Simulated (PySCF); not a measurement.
# C2H8N2OSi: core binding energies at several levels of theory

How much do the core binding energies of C2H8N2OSi (`CC(=O)[SiH](N)N`) depend on the level of theory, and what does each level cost?

Computed with PySCF 2.14.0, with density-fitted response routines of our own, on a single molecule in the gas phase. Atoms are numbered from 0 throughout.

**1. The molecule as given**

14 atoms, charge 0, multiplicity 1; geometry from: GFN2-xTB. The atoms were then displaced at random by about 0.01 Å, so the start is not that level's minimum.

Bonds of the start (Å): C0–C1 1.54, C1–O2 1.21, C1–Si3 1.88, Si3–N4 1.73, Si3–N5 1.73, C0–H6 1.08, C0–H7 1.06, C0–H8 1.08, Si3–H9 1.49, N4–H10 1.01, N4–H11 1.00, N5–H12 1.01, N5–H13 1.02.

**2. Optimising the geometry at PBE0-D3(BJ)/def2-SVP**

Job settings and geometry (Å):

```
{"job": {"xc": "PBE0", "basis": "def2-SVP", "d3": "d3bj", "grid": 1, "shake": 0.01, "kind": "geom"}, "charge": 0, "multiplicity": 1}
C      2.083170    -0.456310     0.412300
C      0.985140     0.610950     0.527760
O      1.232380     1.795770     0.572650
Si    -0.790150     0.007340     0.658890
N     -1.727440     1.400090     0.222720
N     -1.002360    -1.342980    -0.396550
H      1.865000    -1.051360    -0.461120
H      2.031040    -1.067980     1.279430
H      3.049890     0.021630     0.346820
H     -1.070520    -0.562910     2.004630
H     -1.309040     2.300030     0.424540
H     -2.715900     1.454740     0.372420
H     -0.783140    -1.228480    -1.375920
H     -1.855230    -1.895610    -0.316290
```

Started as:

```sh
$ OMP_NUM_THREADS=1 python probes_run.py task.json out
```

The driver reads the jobs from task.json and runs them one after another.

The program printed:

```text
step   0  E = -554.58651723  max force = 0.034684
step   1  E = -554.59197814  max force = 0.006047
step   2  E = -554.59228592  max force = 0.004010
step   3  E = -554.59243840  max force = 0.002915
step   4  E = -554.59258220  max force = 0.000948
step   5  E = -554.59272124  max force = 0.001314
step   6  E = -554.59285004  max force = 0.001595
step   7  E = -554.59291187  max force = 0.000895
step   8  E = -554.59293963  max force = 0.000808
step   9  E = -554.59295442  max force = 0.000687
step  10  E = -554.59296358  max force = 0.000625
step  11  E = -554.59296810  max force = 0.000399
optimisation converged
```

Run time: 2.2 min. Hardware: 1 thread of Arm Neoverse N1, shared host; peak memory 0.5 GiB.

Along the way:

| step | energy from step 0 (eV) | largest force component (eV/Å) |
| --- | --- | --- |
| 0 | 0.0000 | 1.7835 |
| 1 | -0.1486 | 0.3109 |
| 2 | -0.1570 | 0.2062 |
| 3 | -0.1611 | 0.1499 |
| 4 | -0.1650 | 0.0487 |
| 5 | -0.1688 | 0.0676 |
| 6 | -0.1723 | 0.0820 |
| 7 | -0.1740 | 0.0460 |
| 8 | -0.1748 | 0.0415 |
| 9 | -0.1752 | 0.0353 |
| 10 | -0.1754 | 0.0321 |
| 11 | -0.1755 | 0.0205 |

Close pairs (by a distance rule), those that changed most:

| bond | before (Å) | after (Å) | change (Å) |
| --- | --- | --- | --- |
| C1–Si3 | 1.880 | 1.940 | +0.061 |
| C0–H7 | 1.062 | 1.103 | +0.040 |
| C0–C1 | 1.536 | 1.505 | -0.031 |
| C0–H6 | 1.079 | 1.102 | +0.022 |
| Si3–N4 | 1.735 | 1.712 | -0.022 |
| C0–H8 | 1.080 | 1.099 | +0.018 |
| Si3–H9 | 1.488 | 1.501 | +0.013 |
| N4–H11 | 1.001 | 1.011 | +0.009 |

The final coordinates are the input of the step that follows.

| at the end point | value |
| --- | --- |
| point group (found at 0.08 Å tolerance) | C1 |
| rotational constants (GHz, main isotopes) | 3.791, 2.311, 1.579 |
| dipole moment (D) | 2.70 |

**3. Core holes by ΔSCF: SCAN, X2C**

Job settings and geometry (Å):

```
{"job": {"kind": "xps"}, "charge": 0, "multiplicity": 1}
C      2.121555    -0.337483     0.476137
C      0.963589     0.623069     0.508138
O      1.127759     1.827119     0.469595
Si    -0.845949    -0.070978     0.602455
N     -1.720338     1.377484     0.338856
N     -1.116355    -1.317003    -0.560725
H      1.973843    -1.068801    -0.334284
H      2.141713    -0.915953     1.414873
H      3.070492     0.202104     0.350072
H     -1.029825    -0.771498     1.917209
H     -1.173819     2.231854     0.411431
H     -2.709210     1.510154     0.499794
H     -1.282358    -1.094224    -1.534985
H     -1.532083    -2.201355    -0.298035
```

With the program's defaults for keys left out, this is: delta-SCF UKS SCAN, pcX-2 on the ionised atom, pcseg-1 elsewhere, spin-free X2C.

The program printed:

```text
ground state, core basis on atom 0 (C), 159 functions
  cycle   1  E = -555.64580771  |g| = 9.01e-01
  cycle   2  E = -555.04483391  |g| = 1.86e+00
  cycle   3  E = -555.77921769  |g| = 4.15e-01
  cycle   4  E = -555.81576247  |g| = 7.85e-02
  cycle   5  E = -555.81694862  |g| = 3.19e-02
  cycle   6  E = -555.81720588  |g| = 8.42e-03
  cycle   7  E = -555.81722219  |g| = 2.68e-03
  cycle   8  E = -555.81722146  |g| = 7.00e-04
  cycle   9  E = -555.81722254  |g| = 3.04e-04
  E(ground) = -555.86456858 Eh
hole in C 1s of atom 0
  cycle   1  E = -544.57311646  |g| = 1.50e+00
  cycle   2  E = -542.20140939  |g| = 2.49e+00
  cycle   3  E = -544.84321187  |g| = 7.75e-01
  cycle   4  E = -544.99043590  |g| = 5.88e-01
  cycle   5  E = -545.10186098  |g| = 2.72e-01
  cycle   6  E = -545.13115314  |g| = 7.77e-02
  cycle   7  E = -545.13373552  |g| = 1.65e-02
  cycle   8  E = -545.13385020  |g| = 8.56e-03
  cycle   9  E = -545.13388104  |g| = 3.72e-03
  cycle  10  E = -545.13388933  |g| = 1.15e-03
  cycle  11  E = -545.13389058  |g| = 4.40e-04
  E(ion) = -545.18029605 Eh   <S^2> = 0.7669   hole on atom = 1.000   binding energy = 290.734 eV
ground state, core basis on atom 1 (C), 159 functions
  cycle   1  E = -555.82309806  |g| = 5.87e-02
  cycle   2  E = -555.82306922  |g| = 2.22e-02
  cycle   3  E = -555.82307977  |g| = 2.15e-02
  cycle   4  E = -555.82318217  |g| = 8.77e-03
  cycle   5  E = -555.82319725  |g| = 9.09e-04
  cycle   6  E = -555.82319428  |g| = 1.86e-04
  E(ground) = -555.87047162 Eh
hole in C 1s of atom 1
  cycle   1  E = -544.50666181  |g| = 1.50e+00
  cycle   2  E = -542.16056172  |g| = 2.43e+00
  cycle   3  E = -544.67571314  |g| = 8.90e-01
  cycle   4  E = -544.91962155  |g| = 6.20e-01
  cycle   5  E = -545.02099337  |g| = 3.46e-01
  cycle   6  E = -544.92362369  |g| = 4.47e-01
  cycle   7  E = -545.06427839  |g| = 1.16e-01
  cycle   8  E = -545.07190505  |g| = 4.11e-02
  cycle   9  E = -545.01373927  |g| = 2.90e-01
  cycle  10  E = -545.07073083  |g| = 5.70e-02
  cycle  11  E = -545.07296420  |g| = 1.48e-02
  cycle  12  E = -545.07321304  |g| = 6.87e-03
  cycle  13  E = -545.07328637  |g| = 8.19e-03
  cycle  14  E = -545.07332467  |g| = 8.29e-03
  cycle  15  E = -545.07336979  |g| = 4.58e-03
  cycle  16  E = -545.07338078  |g| = 2.66e-03
  cycle  17  E = -545.07338554  |g| = 1.28e-03
  cycle  18  E = -545.07338671  |g| = 5.17e-04
  cycle  19  E = -545.07338507  |g| = 2.96e-04
  E(ion) = -545.11974706 Eh   <S^2> = 0.9252   hole on atom = 1.000   binding energy = 292.542 eV
ground state, core basis on atom 2 (O), 159 functions
  cycle   1  E = -555.84539482  |g| = 9.64e-02
  cycle   2  E = -555.84416015  |g| = 8.71e-02
  cycle   3  E = -555.84418382  |g| = 8.70e-02
  cycle   4  E = -555.84560837  |g| = 8.72e-03
  cycle   5  E = -555.84562733  |g| = 5.13e-04
  cycle   6  E = -555.84562734  |g| = 2.97e-04
  E(ground) = -555.89091028 Eh
hole in O 1s of atom 2
  cycle   1  E = -535.25126722  |g| = 2.22e+00
  cycle   2  E = -533.46678822  |g| = 2.51e+00
  cycle   3  E = -535.42028725  |g| = 1.12e+00
  cycle   4  E = -536.05174277  |g| = 3.41e-01
  cycle   5  E = -536.08429669  |g| = 1.29e-01
  cycle   6  E = -536.08823391  |g| = 7.78e-02
  cycle   7  E = -536.09133484  |g| = 1.58e-02
  cycle   8  E = -536.09145039  |g| = 6.91e-03
  cycle   9  E = -536.09147966  |g| = 2.22e-03
  cycle  10  E = -536.09148118  |g| = 1.10e-03
  cycle  11  E = -536.09148278  |g| = 3.98e-04
  E(ion) = -536.13838437 Eh   <S^2> = 0.7712   hole on atom = 1.000   binding energy = 537.494 eV
ground state, core basis on atom 3 (Si), 170 functions
  cycle   1  E = -555.92006738  |g| = 2.95e-01
  cycle   2  E = -555.91578425  |g| = 1.65e-01
  cycle   3  E = -555.90560220  |g| = 2.75e-01
  cycle   4  E = -555.92100316  |g| = 1.98e-02
  cycle   5  E = -555.92106287  |g| = 3.43e-03
  cycle   6  E = -555.92106573  |g| = 1.05e-03
  cycle   7  E = -555.92106586  |g| = 4.92e-04
  E(ground) = -555.92701807 Eh
hole in Si 1s of atom 3
  cycle   1  E = -486.99104376  |g| = 4.35e+00
  cycle   2  E = -486.82135292  |g| = 2.31e+00
  cycle   3  E = -487.25278167  |g| = 1.25e+00
  cycle   4  E = -487.83037332  |g| = 7.28e-01
  cycle   5  E = -488.00882293  |g| = 2.86e-01
  cycle   6  E = -488.04288857  |g| = 7.90e-02
  cycle   7  E = -488.04518825  |g| = 3.44e-02
  cycle   8  E = -488.04576428  |g| = 6.93e-03
  cycle   9  E = -488.04578724  |g| = 2.88e-03
  cycle  10  E = -488.04579275  |g| = 3.90e-04
  E(ion) = -488.05990720 Eh   <S^2> = 0.7521   hole on atom = 1.000   binding energy = 1846.758 eV
hole in Si 2p of atom 3
  cycle   1  E = -551.65270620  |g| = 1.24e+00
  cycle   2  E = -551.32732498  |g| = 1.32e+00
  cycle   3  E = -551.79559743  |g| = 6.36e-01
  cycle   4  E = -551.94843545  |g| = 2.61e-01
  cycle   5  E = -551.97287252  |g| = 8.73e-02
  cycle   6  E = -551.97599486  |g| = 3.11e-02
  cycle   7  E = -551.97644610  |g| = 6.89e-03
  cycle   8  E = -551.97646398  |g| = 3.49e-03
  cycle   9  E = -551.97647147  |g| = 7.49e-04
  cycle  10  E = -551.97647061  |g| = 4.49e-04
  E(ion) = -551.99379302 Eh   <S^2> = 0.7519   hole on atom = 1.003   binding energy = 107.029 eV
  2p3/2 = 106.813 eV   2p1/2 = 107.437 eV
ground state, core basis on atom 4 (N), 159 functions
  cycle   1  E = -555.83215829  |g| = 7.65e-02
  cycle   2  E = -555.83213223  |g| = 2.87e-02
  cycle   3  E = -555.83212904  |g| = 3.00e-02
  cycle   4  E = -555.83232037  |g| = 6.11e-03
  cycle   5  E = -555.83232727  |g| = 2.05e-03
  cycle   6  E = -555.83232953  |g| = 5.21e-04
  cycle   7  E = -555.83232914  |g| = 1.24e-04
  E(ground) = -555.87776081 Eh
hole in N 1s of atom 4
  cycle   1  E = -540.27302075  |g| = 1.86e+00
  cycle   2  E = -539.42076677  |g| = 2.16e+00
  cycle   3  E = -540.86324652  |g| = 5.19e-01
  cycle   4  E = -540.85753426  |g| = 5.22e-01
  cycle   5  E = -540.96082992  |g| = 1.73e-01
  cycle   6  E = -540.97258860  |g| = 5.24e-02
  cycle   7  E = -540.97374818  |g| = 1.43e-02
  cycle   8  E = -540.97384343  |g| = 5.06e-03
  cycle   9  E = -540.97385770  |g| = 1.22e-03
  cycle  10  E = -540.97385940  |g| = 4.31e-04
  E(ion) = -541.01805197 Eh   <S^2> = 0.7639   hole on atom = 1.000   binding energy = 404.353 eV
```

Run time: 85 s. Hardware: 1 thread of Arm Neoverse N1, shared host; peak memory 0.65 GiB.

Binding energies by hole, beside the orbital energy of the ground state; the difference holds orbital relaxation and, for a density functional, its self-interaction error:

| hole | stands for | environment | ΔSCF (eV; 2p as the shell's mean) | −ε (eV) | ⟨S²⟩ |
| --- | --- | --- | --- | --- | --- |
| C1s on C0 | C0 | methyl carbon α to a carbonyl | 290.73 | 273.6 | 0.767 |
| C1s on C1 | C1 | carbonyl carbon | 292.54 (doubtful) | 275.6 | 0.925 |
| O1s on O2 | O2 | carbonyl oxygen | 537.49 | 516.4 | 0.771 |
| Si1s on Si3 | Si3 | silicon bonded to C, 2 N, H | 1846.76 | 1793.5 | 0.752 |
| Si2p on Si3 | Si3 | silicon bonded to C, 2 N, H | 107.02 | 96.2 | 0.752 |
| N1s on N4 | N4, N5 | nitrogen bonded to Si, 2 H | 404.35 | 385.2 | 0.764 |

Each hole run stands for the others of its class of like atoms.

Doubtful: the ion did not converge, its hole moved, or its ⟨S²⟩ is well above 0.75.

With the spin-orbit splitting: Si3 2p3/2 106.81, 2p1/2 107.44 eV. The table gives each 2p level as the mean over the whole 2p shell (two parts 2p3/2, one part 2p1/2), which differs a little from the single hole in the log.

**4. Core holes by ΔSCF: B3LYP, X2C**

The job, as its differences from that of step 3:

```diff
@@ -1,2 +1,2 @@
-{"job": {"kind": "xps"}, "charge": 0, "multiplicity": 1}
+{"job": {"kind": "xps", "xc": "B3LYP"}, "charge": 0, "multiplicity": 1}
 C      2.121555    -0.337483     0.476137
```

Method: delta-SCF UKS B3LYP, pcX-2 on the ionised atom, pcseg-1 elsewhere, spin-free X2C.

The program printed:

```text
ground state, core basis on atom 0 (C), 159 functions
  cycle   1  E = -555.80143603  |g| = 9.02e-01
  cycle   2  E = -555.28591022  |g| = 1.82e+00
  cycle   3  E = -555.95392413  |g| = 2.84e-01
  cycle   4  E = -555.97027823  |g| = 7.86e-02
  cycle   5  E = -555.97142610  |g| = 2.27e-02
  cycle   6  E = -555.97155115  |g| = 5.21e-03
  cycle   7  E = -555.97155927  |g| = 1.23e-03
  cycle   8  E = -555.97155695  |g| = 3.32e-04
  E(ground) = -555.97147208 Eh
hole in C 1s of atom 0
  cycle   1  E = -544.73135542  |g| = 1.51e+00
  cycle   2  E = -544.06014666  |g| = 1.85e+00
  cycle   3  E = -545.16505354  |g| = 5.47e-01
  cycle   4  E = -545.19874234  |g| = 4.70e-01
  cycle   5  E = -545.28231782  |g| = 4.19e-02
  cycle   6  E = -545.28288208  |g| = 2.29e-02
  cycle   7  E = -545.28310292  |g| = 4.69e-03
  cycle   8  E = -545.28311471  |g| = 1.60e-03
  cycle   9  E = -545.28311533  |g| = 6.53e-04
  cycle  10  E = -545.28311712  |g| = 4.50e-04
  E(ion) = -545.28307337 Eh   <S^2> = 0.7599   hole on atom = 1.000   binding energy = 290.846 eV
ground state, core basis on atom 1 (C), 159 functions
  cycle   1  E = -555.97673107  |g| = 4.60e-02
  cycle   2  E = -555.97649311  |g| = 4.21e-02
  cycle   3  E = -555.97667252  |g| = 2.97e-02
  cycle   4  E = -555.97683200  |g| = 5.97e-03
  cycle   5  E = -555.97684025  |g| = 4.58e-04
  E(ground) = -555.97670201 Eh
hole in C 1s of atom 1
  cycle   1  E = -544.66564408  |g| = 1.51e+00
  cycle   2  E = -542.50714435  |g| = 2.37e+00
  cycle   3  E = -544.87921322  |g| = 8.39e-01
  cycle   4  E = -545.12203672  |g| = 5.04e-01
  cycle   5  E = -545.19486141  |g| = 2.55e-01
  cycle   6  E = -545.21800454  |g| = 7.54e-02
  cycle   7  E = -545.22056725  |g| = 1.33e-02
  cycle   8  E = -545.22068987  |g| = 7.38e-03
  cycle   9  E = -545.22073867  |g| = 3.80e-03
  cycle  10  E = -545.22077862  |g| = 2.34e-03
  cycle  11  E = -545.22080467  |g| = 9.18e-04
  cycle  12  E = -545.22080879  |g| = 2.19e-04
  E(ion) = -545.22083686 Eh   <S^2> = 0.7850   hole on atom = 1.000   binding energy = 292.682 eV
ground state, core basis on atom 2 (O), 159 functions
  cycle   1  E = -555.99890033  |g| = 7.43e-02
  cycle   2  E = -555.99769120  |g| = 9.09e-02
  cycle   3  E = -555.99888235  |g| = 4.12e-02
  cycle   4  E = -555.99918496  |g| = 2.40e-03
  cycle   5  E = -555.99918849  |g| = 3.97e-04
  E(ground) = -555.99916559 Eh
hole in O 1s of atom 2
  cycle   1  E = -535.41723255  |g| = 2.23e+00
  cycle   2  E = -533.72729153  |g| = 2.50e+00
  cycle   3  E = -535.67449252  |g| = 1.06e+00
  cycle   4  E = -536.21981749  |g| = 2.97e-01
  cycle   5  E = -536.24662642  |g| = 1.07e-01
  cycle   6  E = -536.25040680  |g| = 3.99e-02
  cycle   7  E = -536.25107181  |g| = 1.09e-02
  cycle   8  E = -536.25112761  |g| = 3.70e-03
  cycle   9  E = -536.25113400  |g| = 1.08e-03
  cycle  10  E = -536.25113510  |g| = 3.99e-04
  E(ion) = -536.25132460 Eh   <S^2> = 0.7594   hole on atom = 1.000   binding energy = 537.366 eV
ground state, core basis on atom 3 (Si), 170 functions
  cycle   1  E = -556.04786481  |g| = 1.70e-01
  cycle   2  E = -556.04735087  |g| = 7.78e-02
  cycle   3  E = -556.04646150  |g| = 9.93e-02
  cycle   4  E = -556.04832647  |g| = 1.58e-02
  cycle   5  E = -556.04836842  |g| = 1.62e-03
  cycle   6  E = -556.04836933  |g| = 3.46e-04
  E(ground) = -556.04850746 Eh
hole in Si 1s of atom 3
  cycle   1  E = -487.15521263  |g| = 4.39e+00
  cycle   2  E = -487.28378627  |g| = 2.14e+00
  cycle   3  E = -487.77202129  |g| = 9.86e-01
  cycle   4  E = -488.09040979  |g| = 5.93e-01
  cycle   5  E = -488.21065790  |g| = 1.97e-01
  cycle   6  E = -488.22675675  |g| = 4.87e-02
  cycle   7  E = -488.22767255  |g| = 1.49e-02
  cycle   8  E = -488.22777415  |g| = 3.33e-03
  cycle   9  E = -488.22777982  |g| = 5.76e-04
  cycle  10  E = -488.22778026  |g| = 1.92e-04
  E(ion) = -488.22790614 Eh   <S^2> = 0.7517   hole on atom = 1.000   binding energy = 1845.493 eV
hole in Si 2p of atom 3
  cycle   1  E = -551.78670921  |g| = 1.24e+00
  cycle   2  E = -551.65482504  |g| = 1.15e+00
  cycle   3  E = -552.02388065  |g| = 4.59e-01
  cycle   4  E = -552.10041903  |g| = 1.85e-01
  cycle   5  E = -552.11208093  |g| = 5.76e-02
  cycle   6  E = -552.11341157  |g| = 1.99e-02
  cycle   7  E = -552.11358847  |g| = 2.66e-03
  cycle   8  E = -552.11359167  |g| = 9.17e-04
  cycle   9  E = -552.11359171  |g| = 1.78e-04
  E(ion) = -552.11373702 Eh   <S^2> = 0.7524   hole on atom = 1.002   binding energy = 107.071 eV
  2p3/2 = 106.851 eV   2p1/2 = 107.470 eV
ground state, core basis on atom 4 (N), 159 functions
  cycle   1  E = -555.98530603  |g| = 5.46e-02
  cycle   2  E = -555.98528319  |g| = 2.29e-02
  cycle   3  E = -555.98529330  |g| = 2.28e-02
  cycle   4  E = -555.98540030  |g| = 2.86e-03
  cycle   5  E = -555.98540112  |g| = 3.56e-04
  E(ground) = -555.98558048 Eh
hole in N 1s of atom 4
  cycle   1  E = -540.43587128  |g| = 1.87e+00
  cycle   2  E = -539.92931731  |g| = 2.00e+00
  cycle   3  E = -541.08453120  |g| = 3.44e-01
  cycle   4  E = -541.10158332  |g| = 2.57e-01
  cycle   5  E = -541.12653265  |g| = 7.12e-02
  cycle   6  E = -541.12826451  |g| = 2.68e-02
  cycle   7  E = -541.12856050  |g| = 5.38e-03
  cycle   8  E = -541.12857346  |g| = 1.79e-03
  cycle   9  E = -541.12857532  |g| = 3.98e-04
  E(ion) = -541.12861268 Eh   <S^2> = 0.7582   hole on atom = 1.000   binding energy = 404.279 eV
```

It took 1.7 min on 1 thread of Arm Neoverse N1, shared host; peak memory 0.72 GiB.

Binding energies by hole, beside the orbital energy of the ground state; the difference holds orbital relaxation and, for a density functional, its self-interaction error:

| hole | stands for | environment | ΔSCF (eV; 2p as the shell's mean) | −ε (eV) | ⟨S²⟩ |
| --- | --- | --- | --- | --- | --- |
| C1s on C0 | C0 | methyl carbon α to a carbonyl | 290.85 | 276.9 | 0.760 |
| C1s on C1 | C1 | carbonyl carbon | 292.68 | 278.9 | 0.785 |
| O1s on O2 | O2 | carbonyl oxygen | 537.37 | 520.7 | 0.759 |
| Si1s on Si3 | Si3 | silicon bonded to C, 2 N, H | 1845.49 | 1803.0 | 0.752 |
| Si2p on Si3 | Si3 | silicon bonded to C, 2 N, H | 107.06 | 98.9 | 0.752 |
| N1s on N4 | N4, N5 | nitrogen bonded to Si, 2 H | 404.28 | 389.0 | 0.758 |

Each hole run stands for the others of its class of like atoms.

With the spin-orbit splitting: Si3 2p3/2 106.85, 2p1/2 107.47 eV. The table gives each 2p level as the mean over the whole 2p shell (two parts 2p3/2, one part 2p1/2), which differs a little from the single hole in the log.

(Continued in part 2 of 4.)
